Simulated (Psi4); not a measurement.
# MP3/def2-TZVPPD (core potential) run of SnTe (SMILES [Sn][Te])

Aim: the vertical electron affinity of SnTe at MP3/def2-TZVPPD (core potential), from 2 runs. 

Program for the calculation: Psi4 1.11.

1 further run of the same task is left out (set aside as unsound or not needed).

## (1) Starting point

SnTe: 2 atoms, total charge 0, spin state singlet. SMILES: `[Sn][Te]`. Geometry: relaxed at PBE0-D4/def2-TZVP.

Bond lengths: Sn1–Te2 2.518 Å.

## (2) A single-point energy at MP3/def2-TZVPPD (core potential)

Input file job.dat:

```
memory 2200 MB

molecule molecule1 {
  Sn     0.000000     0.000000     0.009440
  Te     0.000000     0.000000     2.527330
  symmetry c1
  no_reorient
  no_com
}

set puream true
set e_convergence 1e-09
set d_convergence 1e-08
set scf_type pk
set num_frozen_docc 8
set mp_type conv

energy('mp3/def2-TZVPPD')
```

Run with:

```console
$ psi4 job.dat job.out -n 1
```

job.out:

```text
Psi4 1.11 release

   => Loading Basis Set <=

    Name: DEF2-TZVPPD
    Role: ORBITAL
    Keyword: BASIS

    !!!  WARNING: ECP capability is in beta. Please check occupations closely.  !!!

         ---------------------------------------------------------
                                   SCF
                              RHF Reference
                        1 Threads,   2098 MiB Core
         ---------------------------------------------------------

  ==> Geometry <==

    Molecular point group: c1
    Full point group: C_inf_v

    Geometry (in Angstrom), charge = 0, multiplicity = 1:

       Center              X                  Y                   Z               Mass
    ------------   -----------------  -----------------  -----------------  -----------------
         SN           0.000000000000     0.000000000000     0.009440000000   119.902201630000
         TE           0.000000000000     0.000000000000     2.527330000000   129.906222748000

  Running in c1 symmetry.

  Rotational constants: A = ************  B =      0.02032  C =      0.02032 [cm^-1]
  Rotational constants: A = ************  B =    609.05673  C =    609.05673 [MHz]
  Nuclear repulsion =  110.968138891595729

  Charge       = 0
  Multiplicity = 1
  Electrons    = 46
  Nalpha       = 23
  Nbeta        = 23

  ==> Algorithm <==

  SCF Algorithm Type is PK.
  DIIS enabled.
  MOM disabled.
  Fractional occupation disabled.
  Guess Type is SAD.
  Energy threshold   = 1.00e-09
  Density threshold  = 1.00e-08
  Integral threshold = 1.00e-12

  ==> Primary Basis <==

  Basis Set: DEF2-TZVPPD
    Blend: DEF2-TZVPPD
    Number of shells: 37
    Number of basis functions: 115
    Number of Cartesian functions: 135
    Spherical Harmonics?: true
    Max angular momentum: 3

  Core potential: DEF2-TZVPPD
    Number of shells: 8
    Number of ECP primitives: 36
    Number of ECP core electrons: 56
    Max angular momentum: 3

  ==> Integral Setup <==

  Using in-core PK algorithm.
   Calculation information:
      Number of atoms:                   2
      Number of AO shells:              37
      Number of primitives:             64
      Number of atomic orbitals:       135
      Number of basis functions:       115

      Integral cutoff                 1.00e-12
      Number of threads:                 1

  Performing in-core PK
  Using 44495570 doubles for integral storage.
  We computed 234062 shell quartets total.
  Whereas there are 247456 unique shell quartets.

  ==> DiskJK: Disk-Based J/K Matrices <==

    J tasked:                  Yes
    K tasked:                  Yes
    wK tasked:                  No
    Memory [MiB]:             1573
    Schwarz Cutoff:          1E-12

  Minimum eigenvalue in the overlap matrix is 6.2929775991E-04.
  Reciprocal condition number of the overlap matrix is 1.2451733344E-04.
    Using symmetric orthogonalization.

  ==> Pre-Iterations <==

  SCF Guess: Superposition of Atomic Densities via on-the-fly atomic UHF (no occupation information).

   -------------------------
    Irrep   Nso     Nmo
   -------------------------
     A        115     115
   -------------------------
    Total     115     115
   -------------------------

  ==> Iterations <==

                        Total Energy        Delta E     RMS |[F,P]|

   @RHF iter SAD:  -476.95939846277111   -4.76959e+02   0.00000e+00
   @RHF iter   1:  -479.71025378685073   -2.75086e+00   9.83472e-03 ADIIS/DIIS
   @RHF iter   2:  -479.43213662293761    2.78117e-01   1.09275e-02 ADIIS/DIIS
   @RHF iter   3:  -480.36936810873266   -9.37231e-01   2.15113e-03 ADIIS/DIIS
   @RHF iter   4:  -480.40765747141961   -3.82894e-02   8.64594e-04 ADIIS/DIIS
   @RHF iter   5:  -480.41329472594708   -5.63725e-03   2.27377e-04 ADIIS/DIIS
   @RHF iter   6:  -480.41388931740988   -5.94591e-04   6.75231e-05 DIIS
   @RHF iter   7:  -480.41405160413120   -1.62287e-04   2.96786e-05 DIIS
   @RHF iter   8:  -480.41407436893411   -2.27648e-05   1.20774e-05 DIIS
   @RHF iter   9:  -480.41408149936194   -7.13043e-06   4.08196e-06 DIIS
   @RHF iter  10:  -480.41408228706348   -7.87702e-07   1.07399e-06 DIIS
   @RHF iter  11:  -480.41408234640613   -5.93427e-08   6.25563e-07 DIIS
   @RHF iter  12:  -480.41408237869695   -3.22908e-08   2.87166e-07 DIIS
   @RHF iter  13:  -480.41408238769645   -8.99951e-09   9.02805e-08 DIIS
   @RHF iter  14:  -480.41408238838090   -6.84452e-10   2.54708e-08 DIIS
   @RHF iter  15:  -480.41408238839932   -1.84173e-11   7.90494e-09 DIIS
  Energy and wave function converged.

  ==> Post-Iterations <==

    Orbital Energies [Eh]
    ---------------------

    Doubly Occupied:

       1A     -7.086647     2A     -5.896962     3A     -5.053273
       4A     -5.052278     5A     -5.052278     6A     -4.085960
       7A     -4.085960     8A     -4.077957     9A     -1.910168
      10A     -1.908134    11A     -1.908134    12A     -1.906918
      13A     -1.906918    14A     -1.353266    15A     -1.353266
      16A     -1.344845    17A     -1.344579    18A     -1.344579
      19A     -0.775336    20A     -0.531341    21A     -0.328870
      22A     -0.310055    23A     -0.310055

    Virtual:

      24A     -0.007534    25A     -0.007534    26A      0.052061
      27A      0.058007    28A      0.058007    29A      0.061064
      30A      0.086300    31A      0.109816    32A      0.109816
      33A      0.134217    34A      0.134217    35A      0.153959
      36A      0.182781    37A      0.190493    38A      0.190493
      39A      0.210785    40A      0.210785    41A      0.217027
      42A      0.217027    43A      0.220295    44A      0.315528
      45A      0.345676    46A      0.361933    47A      0.361933
      48A      0.383046    49A      0.383046    50A      0.390290
      51A      0.390290    52A      0.477762    53A      0.508381
      54A      0.508381    55A      0.562092    56A      0.562092
      57A      0.573536    58A      0.597293    59A      0.848163
      60A      0.879727    61A      0.879727    62A      0.892346
      63A      0.892346    64A      0.892791    65A      0.892791
      66A      0.925413    67A      0.951122    68A      0.951122
      69A      1.085832    70A      1.085832    71A      1.154121
      72A      1.154121    73A      1.198139    74A      1.287293
      75A      1.291541    76A      1.291541    77A      1.387356
      78A      1.387356    79A      1.405407    80A      1.405407
      81A      1.430649    82A      1.497061    83A      1.497061
      84A      1.764252    85A      1.764252    86A      1.791354
      87A      1.807251    88A      1.807251    89A      1.941257
      90A      2.528360    91A      2.528360    92A      2.559777
      93A      2.559777    94A      2.666968    95A      2.666968
      96A      2.818531    97A      3.282604    98A      3.282604
      99A      3.304347   100A      3.304347   101A      3.396162
     102A      3.408174   103A      3.408174   104A      3.749111
     105A      4.470586   106A     36.815240   107A     37.352372
     108A     37.352372   109A     37.529378   110A     39.489282
     111A     39.489282   112A     39.616318   113A     41.662828
     114A    105.194789   115A    114.011701

    Final Occupation by Irrep:
              A
    DOCC [    23 ]
    NA   [    23 ]
    NB   [    23 ]

  @RHF Final Energy:  -480.41408238839932

   => Energetics <=

    Nuclear Repulsion Energy =            110.9681388915957285
    One-Electron Energy =               -1064.9088828087292313
    Two-Electron Energy =                 473.5266615287342233
    Total Energy =                       -480.4140823883993221

Computation Completed

Properties will be evaluated at   0.000000,   0.000000,   0.000000 [a0]

Properties computed using the SCF density matrix

 Multipole Moments:

 ------------------------------------------------------------------------------------
     Multipole            Electronic (a.u.)      Nuclear  (a.u.)        Total (a.u.)
 ------------------------------------------------------------------------------------

 L = 1.  Multiply by 2.5417464519 to convert [e a0] to [Debye]
 Dipole X            :          0.0000000            0.0000000            0.0000000
 Dipole Y            :          0.0000004            0.0000000            0.0000004
 Dipole Z            :       -116.3062075          115.0155350           -1.2906725
 Magnitude           :                                                    1.2906725

 ------------------------------------------------------------------------------------

	total time  =          5 seconds =       0.08 minutes
 MINTS: Wrapper to libmints.

   Calculation information:
      Number of threads:                 1
      Number of atoms:                   2
      Number of AO shells:              37
      Number of SO shells:              37
      Number of primitives:             64
      Number of atomic orbitals:       135
      Number of basis functions:       115

      Number of irreps:                  1
      Integral cutoff                 1.00e-12
      Number of functions per irrep: [ 115 ]

 OEINTS: Overlap, kinetic, potential, dipole, and quadrupole integrals
         stored in file 35.

      Computing two-electron integrals...done
      Computed 4232387 non-zero two-electron integrals.
        Stored in file 33.

  Module OCC Options:
  ----------------------------------------------------------------------------
  ACTIVE                        => (empty)
  BASIS_RELATIVISTIC            => (empty)
  BENCH                         => (empty)
  CACHELEVEL                    => (empty)
  CCL_ENERGY                    => (empty)
  CC_MAXITER                    => (empty)
  CC_TYPE                       => (empty)
  CEPA_OS_SCALE                 => (empty)
  CEPA_SOS_SCALE                => (empty)
  CEPA_SS_SCALE                 => (empty)
  CEPA_TYPE                     => (empty)
  CI_TYPE                       => (empty)
  CUBEPROP_BASIS_FUNCTIONS      => (empty)
  CUBEPROP_FILEPATH             => (empty)
  CUBEPROP_ISOCONTOUR_THRESHOLD => (empty)
  CUBEPROP_ORBITALS             => (empty)
  CUBEPROP_TASKS                => (empty)
  CUBIC_BASIS_TOLERANCE         => (empty)
  CUBIC_BLOCK_MAX_POINTS        => (empty)
  CUBIC_GRID_OVERAGE            => (empty)
  CUBIC_GRID_SPACING            => (empty)
  CUTOFF                        => (empty)
  DDX                           => (empty)
  DEBUG                         => (empty)
  DERTYPE                       => (empty)
  DF_BASIS_CC                   => (empty)
  DIE_IF_NOT_CONVERGED          => (empty)
  DIIS_MAX_VECS                 => (empty)
  DIIS_MIN_VECS                 => (empty)
  DKH_ORDER                     => (empty)
  DOCC                          => (empty)
  DO_DIIS                       => (empty)
  DO_LEVEL_SHIFT                => (empty)
  DO_SCS                        => (empty)
  DO_SOS                        => (empty)
  E3_SCALE                      => (empty)
  EA_POLES                      => (empty)
  EKT_EA                        => (empty)
  EKT_IP                        => (empty)
  EP_EA_POLES                   => (empty)
  EP_IP_POLES                   => (empty)
  EP_MAXITER                    => (empty)
  EXTERNAL_POTENTIAL_SYMMETRY   => (empty)
  E_CONVERGENCE                 => 1e-09           !
  FREEZE_CORE                   => (empty)
  FREEZE_CORE_POLICY            => (empty)
  FROZEN_DOCC                   => (empty)
  FROZEN_UOCC                   => (empty)
  INTEGRAL_PACKAGE              => (empty)
  IP_POLES                      => (empty)
  LEVEL_SHIFT                   => (empty)
  LITERAL_CFOUR                 => (empty)
  LS_THC_BASIS_TOLERANCE        => (empty)
  LS_THC_DF                     => (empty)
  LS_THC_PRUNING_SCHEME         => (empty)
  LS_THC_RADIAL_POINTS          => (empty)
  LS_THC_SPHERICAL_POINTS       => (empty)
  LS_THC_S_EPSILON              => (empty)
  LS_THC_WEIGHTS_TOLERANCE      => (empty)
  MAT_NUM_COLUMN_PRINT          => (empty)
  MAX_MOGRAD_CONVERGENCE        => (empty)
  MAX_RADIAL_MOMENT             => (empty)
  MBIS_D_CONVERGENCE            => (empty)
  MBIS_MAXITER                  => (empty)
  MBIS_PRUNING_SCHEME           => (empty)
  MBIS_RADIAL_POINTS            => (empty)
  MBIS_SPHERICAL_POINTS         => (empty)
  MOGRAD_DAMPING                => (empty)
  MOLDEN_WITH_VIRTUAL           => (empty)
  MO_MAXITER                    => (empty)
  MO_READ                       => (empty)
  MO_STEP_MAX                   => (empty)
  MO_WRITE                      => (empty)
  MP2_OS_SCALE                  => (empty)
  MP2_SOS_SCALE                 => (empty)
  MP2_SOS_SCALE2                => (empty)
  MP2_SS_SCALE                  => (empty)
  MP2_TYPE                      => (empty)
  MP_TYPE                       => CONV            !
  NAT_ORBS                      => (empty)
  NUM_FROZEN_DOCC               => 8               !
  NUM_FROZEN_UOCC               => (empty)
  NUM_GPUS                      => (empty)
  OCC_ORBS_PRINT                => (empty)
  OEPROP                        => (empty)
  OPT_METHOD                    => (empty)
  ORBITAL_OPTIMIZER_PACKAGE     => (empty)
  ORB_OPT                       => FALSE           !
  ORB_RESP_SOLVER               => (empty)
  ORTH_TYPE                     => (empty)
  OS_SCALE                      => (empty)
  PARENT_SYMMETRY               => (empty)
  PCG_BETA_TYPE                 => (empty)
  PCG_CONVERGENCE               => (empty)
  PCG_MAXITER                   => (empty)
  PCM                           => (empty)
  PE                            => (empty)
  PRINT                         => (empty)
  PRINT_NOONS                   => (empty)
  PROPERTIES                    => (empty)
  PROPERTIES_ORIGIN             => (empty)
  PUREAM                        => TRUE            !
  QC_MODULE                     => (empty)
  RAS1                          => (empty)
  RAS2                          => (empty)
  RAS3                          => (empty)
  RAS4                          => (empty)
  RELATIVISTIC                  => (empty)
  RELAXED                       => (empty)
  REMP_A                        => (empty)
  RESTRICTED_DOCC               => (empty)
  RESTRICTED_UOCC               => (empty)
  RMS_MOGRAD_CONVERGENCE        => (empty)
  R_CONVERGENCE                 => (empty)
  SCF_TYPE                      => PK              !
  SCREENING                     => (empty)
  SCS_TYPE                      => (empty)
  SOCC                          => (empty)
  SOS_TYPE                      => (empty)
  SPIN_SCALE_TYPE               => NONE            !
  SS_SCALE                      => (empty)
  SYMMETRIZE                    => (empty)
  TPDM_ABCD_TYPE                => (empty)
  WFN                           => (empty)
  WFN_TYPE                      => OMP3            !
  WRITER_FILE_LABEL             => (empty)
  ZORA_BASIS_TOLERANCE          => (empty)
  ZORA_NR_DEBUG                 => (empty)
  ZORA_PRUNING_SCHEME           => (empty)
  ZORA_RADIAL_POINTS            => (empty)
  ZORA_SPHERICAL_POINTS         => (empty)

 ==============================================================================
 ==============================================================================
 ==============================================================================

                             MP3

 ==============================================================================
 ==============================================================================
 ==============================================================================

	MO spaces per irreps...

	IRREP   FC    OCC   VIR  FV
	==============================
	   A     8    15    92    0
	==============================

	Computing MP2 energy using SCF MOs (Canonical MP2)...
	==============================================================================
	Nuclear Repulsion Energy (a.u.)    :   110.96813889159573
	SCF Energy (a.u.)                  :  -480.41408238839932
	REF Energy (a.u.)                  :  -480.41408238839932
	Alpha-Alpha Contribution (a.u.)    :    -0.13820733769847
	Alpha-Beta Contribution (a.u.)     :    -0.48452910811918
	Beta-Beta Contribution (a.u.)      :    -0.13820733769847
	Scaled_SS Correlation Energy (a.u.):    -0.09213822513231
	Scaled_OS Correlation Energy (a.u.):    -0.58143492974301
	SCS-MP2 Total Energy (a.u.)        :  -481.08765554327465
	SOS-MP2 Total Energy (a.u.)        :  -481.04397022895427
	SCSN-MP2 Total Energy (a.u.)       :  -480.90057221709793
	SCS-MP2-VDW Total Energy (a.u.)    :  -481.17248698449026
	SOS-PI-MP2 Total Energy (a.u.)     :  -481.09242313976620
	MP2 Correlation Energy (a.u.)      :    -0.76094378351612
	MP2 Total Energy (a.u.)            :  -481.17502617191542
	==============================================================================

	Computing MP3 energy using SCF MOs (Canonical MP3)...
	==============================================================================
	Nuclear Repulsion Energy (a.u.)    :   110.96813889159573
	SCF Energy (a.u.)                  :  -480.41408238839932
	REF Energy (a.u.)                  :  -480.41408238839932
	Alpha-Alpha Contribution (a.u.)    :    -0.12005748948106
	Alpha-Beta Contribution (a.u.)     :    -0.46956934023081
	Beta-Beta Contribution (a.u.)      :    -0.12005748948106
	MP2.5 Correlation Energy (a.u.)    :    -0.73531405135452
	MP2.5 Total Energy (a.u.)          :  -481.14939643975384
	SCS-MP3 Total Energy (a.u.)        :  -481.07484067719383
	3rd Order Energy (a.u.)            :     0.05125946432315
	MP3 Correlation Energy (a.u.)      :    -0.70968431919293
	MP3 Total Energy (a.u.)            :  -481.12376670759227
	==============================================================================

	total time  =         13 seconds =       0.22 minutes

    Psi4 run time: 0:00:20.09
```

It took 21 s on 1 thread of AMD EPYC 7R43 (Zen 3), shared host; peak memory 1.3 GiB.

(Continued in part 2 of 2.)
